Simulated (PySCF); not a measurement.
# AsBH8OSi: electronic excitations at several levels of theory, part 2 of 2

PySCF 2.14.0. Atoms count from 0.

## 9. Excited states and response: CAM-B3LYP/def2-SVPD

Job settings and geometry (Å):

```
{"job": {"kind": "uv", "xc": "CAM-B3LYP", "basis": "def2-SVPD", "ip": true}, "charge": 0, "multiplicity": 1}
Si    -2.017100     0.117717     0.323943
O     -1.159530    -0.712307    -0.864378
B     -0.165709    -1.616289    -0.810490
As     1.761907     0.989834     0.601990
H     -3.462131    -0.144168     0.074978
H     -1.626810    -0.366122     1.679610
H     -1.736531     1.570742     0.173872
H      0.227550    -2.037192     0.262092
H      0.316329    -1.995859    -1.855436
H      2.331659     0.882017    -0.807044
H      2.838419     0.080632     1.178829
H      2.562288     2.251068     0.900851
```

With the program's defaults for keys left out, this is: TDDFT CAM-B3LYP/def2-SVPD, vertical, gas phase, core orbitals frozen in the response.

Log:

```text
coarse grid: 43880 points
cycle   1  E = -2629.8445746768  dE = -9.027e-01  |g| = 6.734e-01  |ddm| = 3.952e+00
cycle   2  E = -2629.7635367157  dE =  8.104e-02  |g| = 9.577e-01  |ddm| = 1.565e+00
cycle   3  E = -2629.9303106832  dE = -1.668e-01  |g| = 6.547e-02  |ddm| = 8.667e-01
cycle   4  E = -2629.9311063706  dE = -7.957e-04  |g| = 2.305e-02  |ddm| = 1.274e-01
cycle   5  E = -2629.9311712718  dE = -6.490e-05  |g| = 4.496e-03  |ddm| = 4.018e-02
cycle   6  E = -2629.9311755023  dE = -4.231e-06  |g| = 8.466e-04  |ddm| = 1.007e-02
final grid: 90392 points
cycle   7  E = -2629.9311507869  dE = -1.959e-07  |g| = 6.927e-04  |ddm| = 3.520e-03
cycle   8  E = -2629.9311508086  dE = -2.173e-08  |g| = 6.849e-04  |ddm| = 2.000e-03
cycle   9  E = -2629.9311508641  dE = -5.545e-08  |g| = 7.373e-05  |ddm| = 9.016e-04
cycle  10  E = -2629.9311508653  dE = -1.222e-09  |g| = 3.292e-05  |ddm| = 1.059e-04
cycle  11  E = -2629.9311508656  dE = -2.660e-10  |g| = 7.586e-06  |ddm| = 5.696e-05
converged SCF energy = -2629.9311508656

Static polarisability (au): isotropic 80.901, principal 72.645 80.869 89.189

Singlet excitations
state   eV       nm        f      main configurations
  1   5.7943    214.0   0.00299   H-1->L 0.80, H->L 0.11
  2   6.5668    188.8   0.07013   H->L 0.78, H-1->L 0.10
  3   6.9315    178.9   0.11756   H->L+1 0.54, H->L+2 0.28, H->L+4 0.12
  4   7.1032    174.5   0.05698   H->L+3 0.64, H->L+2 0.16
  5   7.5814    163.5   0.00991   H-1->L+1 0.39, H-1->L+2 0.17, H->L+2 0.12
  6   7.8157    158.6   0.05173   H->L+2 0.19, H-1->L+1 0.17, H->L+3 0.15
  7   8.0985    153.1   0.01200   H-2->L+1 0.30, H-2->L+2 0.28, H->L+5 0.10
  8   8.2257    150.7   0.01123   H->L+5 0.18, H->L+2 0.14, H->L+6 0.10
  9   8.2911    149.5   0.08744   H-3->L 0.30, H-1->L+2 0.20, H-2->L 0.18
 10   8.3009    149.4   0.04751   H-3->L 0.47, H-2->L 0.21

Triplet excitations (Tamm-Dancoff, eV): 5.2632 5.7297 5.8784 6.4718
Vertical ionisation energy (delta-SCF) = 10.1693 eV
```

Run time: 1.9 min. Hardware: 1 thread, shared host.

This run: HOMO -9.19 eV, LUMO 0.26 eV; lowest singlet 5.79 eV.

## 10. Ultraviolet spectrum: wB97X-D/def2-SVPD

The job, as its differences from that of step 9:

```diff
@@ -1,2 +1,2 @@
-{"job": {"kind": "uv", "xc": "CAM-B3LYP", "basis": "def2-SVPD", "ip": true}, "charge": 0, "multiplicity": 1}
+{"job": {"kind": "uv", "xc": "wB97X-D", "basis": "def2-SVPD", "ip": true}, "charge": 0, "multiplicity": 1}
 Si    -2.017100     0.117717     0.323943
```

Level: TDDFT wB97X-D/def2-SVPD, vertical, gas phase, core orbitals frozen in the response.

Log:

```text
coarse grid: 43880 points
cycle   1  E = -2629.7922356649  dE = -9.323e-01  |g| = 6.632e-01  |ddm| = 3.815e+00
cycle   2  E = -2629.7497501285  dE =  4.249e-02  |g| = 8.480e-01  |ddm| = 1.443e+00
cycle   3  E = -2629.8799263797  dE = -1.302e-01  |g| = 5.246e-02  |ddm| = 7.325e-01
cycle   4  E = -2629.8805917758  dE = -6.654e-04  |g| = 2.081e-02  |ddm| = 1.361e-01
cycle   5  E = -2629.8806622935  dE = -7.052e-05  |g| = 4.730e-03  |ddm| = 4.420e-02
cycle   6  E = -2629.8806673676  dE = -5.074e-06  |g| = 9.634e-04  |ddm| = 1.178e-02
final grid: 90392 points
cycle   7  E = -2629.8807377226  dE = -8.981e-07  |g| = 4.852e-04  |ddm| = 7.229e-03
cycle   8  E = -2629.8807377985  dE = -7.590e-08  |g| = 3.445e-04  |ddm| = 1.935e-03
cycle   9  E = -2629.8807378163  dE = -1.786e-08  |g| = 7.279e-05  |ddm| = 5.828e-04
cycle  10  E = -2629.8807378191  dE = -2.802e-09  |g| = 3.505e-05  |ddm| = 2.822e-04
cycle  11  E = -2629.8807378196  dE = -4.616e-10  |g| = 1.614e-05  |ddm| = 1.164e-04
converged SCF energy = -2629.8807378196

Static polarisability (au): isotropic 81.132, principal 72.865 81.075 89.456

Singlet excitations
state   eV       nm        f      main configurations
  1   5.8820    210.8   0.00343   H-1->L 0.79, H->L 0.12
  2   6.6418    186.7   0.07100   H->L 0.76, H-1->L 0.11
  3   7.0361    176.2   0.13444   H->L+2 0.52, H->L+1 0.30, H->L+4 0.13
  4   7.1377    173.7   0.06607   H->L+3 0.62, H->L+1 0.17, H->L+2 0.09
  5   7.6641    161.8   0.00919   H-1->L+1 0.54, H->L+1 0.11, H-1->L+2 0.08
  6   7.9521    155.9   0.06371   H->L+1 0.21, H->L+3 0.18, H-1->L+1 0.14
  7   8.1692    151.8   0.00917   H-2->L+1 0.49, H-2->L+2 0.17
  8   8.3664    148.2   0.04921   H-3->L 0.29, H-2->L 0.27
  9   8.3928    147.7   0.02339   H-3->L 0.26, H-1->L+2 0.12, H->L+5 0.08
 10   8.3979    147.6   0.09202   H-2->L 0.52, H-3->L 0.22

Triplet excitations (Tamm-Dancoff, eV): 5.4256 5.8491 6.0354 6.7439
Vertical ionisation energy (delta-SCF) = 10.0940 eV
```

Wall time 1.9 min (1 thread, shared host).

This run: HOMO -9.70 eV, LUMO 1.04 eV; lowest singlet 5.88 eV.

## 11. TDDFT and polarisability: LC-wPBE/def2-SVPD

The job, as its differences from that of step 10:

```diff
@@ -1,2 +1,2 @@
-{"job": {"kind": "uv", "xc": "wB97X-D", "basis": "def2-SVPD", "ip": true}, "charge": 0, "multiplicity": 1}
+{"job": {"kind": "uv", "xc": "LC-wPBE", "basis": "def2-SVPD", "ip": true}, "charge": 0, "multiplicity": 1}
 Si    -2.017100     0.117717     0.323943
```

Method: TDDFT LC-wPBE/def2-SVPD, vertical, gas phase, core orbitals frozen in the response.

Log:

```text
coarse grid: 43880 points
cycle   1  E = -2629.3015197612  dE = -9.512e-01  |g| = 6.726e-01  |ddm| = 3.789e+00
cycle   2  E = -2629.2950493856  dE =  6.470e-03  |g| = 7.560e-01  |ddm| = 1.319e+00
cycle   3  E = -2629.3937853827  dE = -9.874e-02  |g| = 6.087e-02  |ddm| = 6.150e-01
cycle   4  E = -2629.3947705956  dE = -9.852e-04  |g| = 2.728e-02  |ddm| = 1.531e-01
cycle   5  E = -2629.3948970608  dE = -1.265e-04  |g| = 6.176e-03  |ddm| = 5.733e-02
cycle   6  E = -2629.3949076342  dE = -1.057e-05  |g| = 1.124e-03  |ddm| = 1.618e-02
cycle   7  E = -2629.3949081960  dE = -5.618e-07  |g| = 2.447e-04  |ddm| = 5.438e-03
final grid: 90392 points
cycle   8  E = -2629.3948150823  dE = -4.538e-08  |g| = 4.093e-04  |ddm| = 1.804e-03
cycle   9  E = -2629.3948150879  dE = -5.556e-09  |g| = 4.796e-04  |ddm| = 7.728e-04
cycle  10  E = -2629.3948151181  dE = -3.021e-08  |g| = 2.616e-05  |ddm| = 3.532e-04
cycle  11  E = -2629.3948151188  dE = -6.526e-10  |g| = 1.702e-05  |ddm| = 1.227e-04
converged SCF energy = -2629.3948151188

Static polarisability (au): isotropic 79.345, principal 71.430 79.395 87.209

Singlet excitations
state   eV       nm        f      main configurations
  1   5.8932    210.4   0.00166   H-1->L 0.76
  2   7.0185    176.7   0.07303   H->L 0.57, H->L+4 0.14, H->L+6 0.09
  3   7.2676    170.6   0.05365   H->L+3 0.62, H->L+2 0.17
  4   7.3724    168.2   0.18219   H->L+1 0.59, H->L+4 0.22
  5   8.1021    153.0   0.00496   H-1->L+2 0.29, H-1->L+1 0.27, H-3->L+2 0.10
  6   8.3769    148.0   0.01607   H-2->L+2 0.46, H-2->L+1 0.18, H-2->L+5 0.13
  7   8.6382    143.5   0.05573   H->L+6 0.32, H->L 0.14, H->L+2 0.10
  8   8.8030    140.8   0.01652   H-3->L+2 0.23, H-1->L+1 0.21, H-3->L 0.10
  9   8.8644    139.9   0.01930   H-3->L 0.45, H-7->L 0.14, H-8->L 0.10
 10   8.9142    139.1   0.20655   H-2->L 0.49, H-6->L 0.10

Triplet excitations (Tamm-Dancoff, eV): 5.2520 5.7984 5.8850 6.8802
Vertical ionisation energy (delta-SCF) = 10.2895 eV
```

Run time: 2 min. Hardware: 1 thread, shared host.

Key values: HOMO -10.50 eV, LUMO 1.45 eV; lowest singlet 5.89 eV.

## 12. TDDFT and polarisability: PBE0/6-31G*

The job, as its differences from that of step 11:

```diff
@@ -1,2 +1,2 @@
-{"job": {"kind": "uv", "xc": "LC-wPBE", "basis": "def2-SVPD", "ip": true}, "charge": 0, "multiplicity": 1}
+{"job": {"kind": "uv", "xc": "PBE0", "basis": "6-31G*"}, "charge": 0, "multiplicity": 1}
 Si    -2.017100     0.117717     0.323943
```

With the program's defaults for keys left out, this is: TDDFT PBE0/6-31G*, vertical, gas phase, core orbitals frozen in the response.

Log:

```text
coarse grid: 43880 points
cycle   1  E = -2629.3662487789  dE = -8.407e-01  |g| = 6.385e-01  |ddm| = 2.807e+00
cycle   2  E = -2629.1978145246  dE =  1.684e-01  |g| = 1.116e+00  |ddm| = 1.318e+00
cycle   3  E = -2629.4436250646  dE = -2.458e-01  |g| = 7.242e-02  |ddm| = 9.169e-01
cycle   4  E = -2629.4447342156  dE = -1.109e-03  |g| = 1.827e-02  |ddm| = 8.306e-02
cycle   5  E = -2629.4448216703  dE = -8.745e-05  |g| = 3.113e-03  |ddm| = 2.260e-02
cycle   6  E = -2629.4448239890  dE = -2.319e-06  |g| = 6.308e-04  |ddm| = 3.534e-03
final grid: 90392 points
cycle   7  E = -2629.4447847959  dE = -2.334e-08  |g| = 6.201e-04  |ddm| = 1.306e-03
cycle   8  E = -2629.4447847769  dE =  1.902e-08  |g| = 7.076e-04  |ddm| = 9.294e-04
cycle   9  E = -2629.4447848549  dE = -7.805e-08  |g| = 1.332e-04  |ddm| = 5.189e-04
cycle  10  E = -2629.4447848582  dE = -3.347e-09  |g| = 7.088e-06  |ddm| = 1.004e-04
cycle  11  E = -2629.4447848583  dE = -8.185e-12  |g| = 1.857e-06  |ddm| = 9.386e-06
converged SCF energy = -2629.4447848583

Static polarisability (au): isotropic 63.356, principal 56.264 63.218 70.586

Singlet excitations
state   eV       nm        f      main configurations
  1   5.9123    209.7   0.00420   H-1->L 0.74, H->L 0.22
  2   6.4692    191.7   0.04960   H->L 0.77, H-1->L 0.22
  3   7.1940    172.3   0.04544   H->L+1 0.79, H-1->L+1 0.17
  4   7.3688    168.3   0.05008   H-1->L+1 0.72, H->L+1 0.15, H->L+2 0.08
  5   7.6008    163.1   0.04568   H->L+2 0.86
  6   7.9604    155.8   0.00747   H->L+3 0.66, H-2->L 0.25
  7   8.0383    154.2   0.00746   H-3->L 0.82
  8   8.0769    153.5   0.13476   H-2->L 0.64, H->L+3 0.19
  9   8.1042    153.0   0.02256   H-1->L+2 0.86
 10   8.1740    151.7   0.00016   H-2->L+1 0.88

Triplet excitations (Tamm-Dancoff, eV): 5.3818 5.7464 6.0252 6.9478
```

Wall time 11 s (1 thread, shared host).

This run: HOMO -7.80 eV, LUMO -0.33 eV; lowest singlet 5.91 eV.

## 13. TDDFT and polarisability: PBE0/def2-SVP

The job, as its differences from that of step 12:

```diff
@@ -1,2 +1,2 @@
-{"job": {"kind": "uv", "xc": "PBE0", "basis": "6-31G*"}, "charge": 0, "multiplicity": 1}
+{"job": {"kind": "uv", "xc": "PBE0", "basis": "def2-SVP"}, "charge": 0, "multiplicity": 1}
 Si    -2.017100     0.117717     0.323943
```

Level: TDDFT PBE0/def2-SVP, vertical, gas phase, core orbitals frozen in the response.

Log:

```text
coarse grid: 43880 points
cycle   1  E = -2629.2410773802  dE = -8.699e-01  |g| = 6.319e-01  |ddm| = 3.039e+00
cycle   2  E = -2629.0737225249  dE =  1.674e-01  |g| = 1.110e+00  |ddm| = 1.479e+00
cycle   3  E = -2629.3155208041  dE = -2.418e-01  |g| = 7.516e-02  |ddm| = 1.046e+00
cycle   4  E = -2629.3166794307  dE = -1.159e-03  |g| = 1.871e-02  |ddm| = 8.827e-02
cycle   5  E = -2629.3167502402  dE = -7.081e-05  |g| = 2.540e-03  |ddm| = 2.117e-02
cycle   6  E = -2629.3167521543  dE = -1.914e-06  |g| = 5.449e-04  |ddm| = 4.471e-03
final grid: 90392 points
cycle   7  E = -2629.3167184354  dE = -3.898e-08  |g| = 5.235e-04  |ddm| = 1.541e-03
cycle   8  E = -2629.3167184470  dE = -1.166e-08  |g| = 5.445e-04  |ddm| = 1.332e-03
cycle   9  E = -2629.3167185057  dE = -5.866e-08  |g| = 4.479e-05  |ddm| = 5.921e-04
cycle  10  E = -2629.3167185062  dE = -4.602e-10  |g| = 1.573e-05  |ddm| = 5.709e-05
converged SCF energy = -2629.3167185062

Static polarisability (au): isotropic 69.161, principal 61.598 69.649 76.237

Singlet excitations
state   eV       nm        f      main configurations
  1   5.7750    214.7   0.00421   H-1->L 0.75, H->L 0.22
  2   6.2678    197.8   0.04615   H->L 0.77, H-1->L 0.22
  3   7.2907    170.1   0.10594   H->L+1 0.92
  4   7.4782    165.8   0.03015   H-1->L+1 0.61, H->L+2 0.28
  5   7.6013    163.1   0.06096   H->L+2 0.60, H-1->L+1 0.21
  6   7.6763    161.5   0.04463   H->L+3 0.82
  7   7.8632    157.7   0.01402   H-3->L 0.82, H-2->L 0.12
  8   7.8878    157.2   0.13024   H-2->L 0.79, H-3->L 0.12
  9   8.0841    153.4   0.00694   H-1->L+2 0.88, H-1->L+1 0.10
 10   8.2292    150.7   0.04778   H-1->L+3 0.63, H->L+4 0.28

Triplet excitations (Tamm-Dancoff, eV): 5.2150 5.6029 5.9349 6.7587
```

Wall time 14 s (1 thread, shared host).

This run: HOMO -7.84 eV, LUMO -0.57 eV; lowest singlet 5.78 eV.

## 14. TDDFT and polarisability: PBE0/def2-TZVP

The job, as its differences from that of step 13:

```diff
@@ -1,2 +1,2 @@
-{"job": {"kind": "uv", "xc": "PBE0", "basis": "def2-SVP"}, "charge": 0, "multiplicity": 1}
+{"job": {"kind": "uv", "xc": "PBE0", "basis": "def2-TZVP"}, "charge": 0, "multiplicity": 1}
 Si    -2.017100     0.117717     0.323943
```

Level: TDDFT PBE0/def2-TZVP, vertical, gas phase, core orbitals frozen in the response.

Log:

```text
coarse grid: 43880 points
cycle   1  E = -2629.7309719753  dE = -8.407e-01  |g| = 7.571e-01  |ddm| = 2.406e+00
cycle   2  E = -2629.5375588493  dE =  1.934e-01  |g| = 1.248e+00  |ddm| = 9.751e-01
cycle   3  E = -2629.8146254547  dE = -2.771e-01  |g| = 1.516e-01  |ddm| = 6.971e-01
cycle   4  E = -2629.8181448781  dE = -3.519e-03  |g| = 2.848e-02  |ddm| = 8.293e-02
cycle   5  E = -2629.8182105622  dE = -6.568e-05  |g| = 6.419e-03  |ddm| = 1.936e-02
cycle   6  E = -2629.8182190682  dE = -8.506e-06  |g| = 1.486e-03  |ddm| = 7.780e-03
final grid: 90392 points
cycle   7  E = -2629.8182202180  dE = -1.257e-08  |g| = 1.752e-03  |ddm| = 2.858e-03
cycle   8  E = -2629.8182199837  dE =  2.343e-07  |g| = 2.258e-03  |ddm| = 2.802e-03
cycle   9  E = -2629.8182207604  dE = -7.767e-07  |g| = 3.147e-04  |ddm| = 1.375e-03
cycle  10  E = -2629.8182207801  dE = -1.967e-08  |g| = 4.794e-05  |ddm| = 1.983e-04
cycle  11  E = -2629.8182207805  dE = -3.779e-10  |g| = 2.108e-06  |ddm| = 2.885e-05
converged SCF energy = -2629.8182207805

Static polarisability (au): isotropic 77.351, principal 69.045 77.388 85.619

Singlet excitations
state   eV       nm        f      main configurations
  1   5.7118    217.1   0.00605   H-1->L 0.73, H->L 0.24
  2   6.1383    202.0   0.03940   H->L 0.75, H-1->L 0.24
  3   6.9796    177.6   0.10387   H->L+1 0.91
  4   7.1907    172.4   0.02591   H-1->L+1 0.80
  5   7.2650    170.7   0.08235   H->L+2 0.49, H->L+3 0.45
  6   7.3610    168.4   0.03362   H->L+3 0.41, H->L+2 0.38, H-1->L+1 0.11
  7   7.7082    160.8   0.09499   H-2->L 0.93
  8   7.7369    160.3   0.00633   H-3->L 0.91
  9   7.8815    157.3   0.06855   H->L+4 0.88
 10   7.9510    155.9   0.00189   H-2->L+1 0.73, H-1->L+2 0.19

Triplet excitations (Tamm-Dancoff, eV): 5.1546 5.5380 5.8525 6.5152
```

It took 32 s on 1 thread, shared host.

Key values: HOMO -7.89 eV, LUMO -0.75 eV; lowest singlet 5.71 eV.

## 15. Side by side: electronic excitations

Excitations and ground-state properties, with basis size and wall time:

```
                run  lowest singlet (eV)  brightest (eV)      f  gap (eV)  α (Å³)  μ (D)  functions     time
       HF/def2-SVPD                 6.82            7.65  0.214     12.58   11.21   1.15        169     17 s
      LDA/def2-SVPD                 4.89            6.55  0.106      4.76   12.97   1.27        169     94 s
      PBE/def2-SVPD                 5.06            6.59  0.104      4.96   12.63   1.21        169  2.1 min
    B3LYP/def2-SVPD                 5.64            6.69  0.142      6.66   12.16   1.20        169     79 s
     PBE0/def2-SVPD                 5.68            6.85  0.156      7.08   12.12   1.19        169     97 s
BHandHLYP/def2-SVPD                 6.13            7.09  0.127      9.07   11.69   1.18        169  1.7 min
CAM-B3LYP/def2-SVPD                 5.79            6.93  0.118      9.45   11.99   1.20        169  1.9 min
  wB97X-D/def2-SVPD                 5.88            7.04  0.134     10.74   12.02   1.17        169  1.9 min
  LC-wPBE/def2-SVPD                 5.89            8.91  0.207     11.94   11.76   1.19        169    2 min
        PBE0/6-31G*                 5.91            8.08  0.135      7.47    9.39   1.25         94     11 s
      PBE0/def2-SVP                 5.78            7.89  0.130      7.26   10.25   1.27        118     14 s
     PBE0/def2-TZVP                 5.71            6.98  0.104      7.14   11.46   1.14        195     32 s
```

## 16. Results

What follows sums up all 2 parts.

| quantity | value |
| --- | --- |
| point group | C1 |
| rotational constants (main isotopes) | 5.35, 1.10, 0.95 GHz |
| lowest singlet (HF/def2-SVPD) | 6.82 eV (182 nm), f = 0.007 |
| brightest single state of those computed | state 4, 7.65 eV, f = 0.214 |
| lowest triplet | 5.64 eV |
| vertical ionisation energy (ΔSCF) | 9.34 eV |
| range of the lowest singlet | 4.89 to 6.82 eV |

**Reading.** Single values in the summary come from the first run of each kind that ended normally (HF/def2-SVPD), which need not be the best level. Relaxing lowered the energy by 0.259 eV in 18 steps; the close pair that moved most is B2–As3, from 3.634 to 3.536 Å. The lowest singlet, at 6.82 eV, is HOMO−1→LUMO+1 0.32, HOMO−1→LUMO 0.19 and is weak; of the 10 states computed, the strongest absorption comes from state 4 at 7.65 eV. The lowest triplet lies 1.19 eV below the lowest singlet (triplets in Tamm-Dancoff, singlets in full TDDFT). At HF/def2-SVPD, the highest states lie near or above the ionisation energy, where they hang on the basis. ΔSCF puts the ionisation energy at 9.34 eV, 1.11 eV below −ε(HOMO). The lowest singlet runs from 4.89 eV (LDA/def2-SVPD) to 6.82 eV (HF/def2-SVPD), while the orbital gap spans 4.76 to 12.58 eV. The lowest state need not be the same one in every run. The runs solved for a few states only, so the brightest column depends on that window.
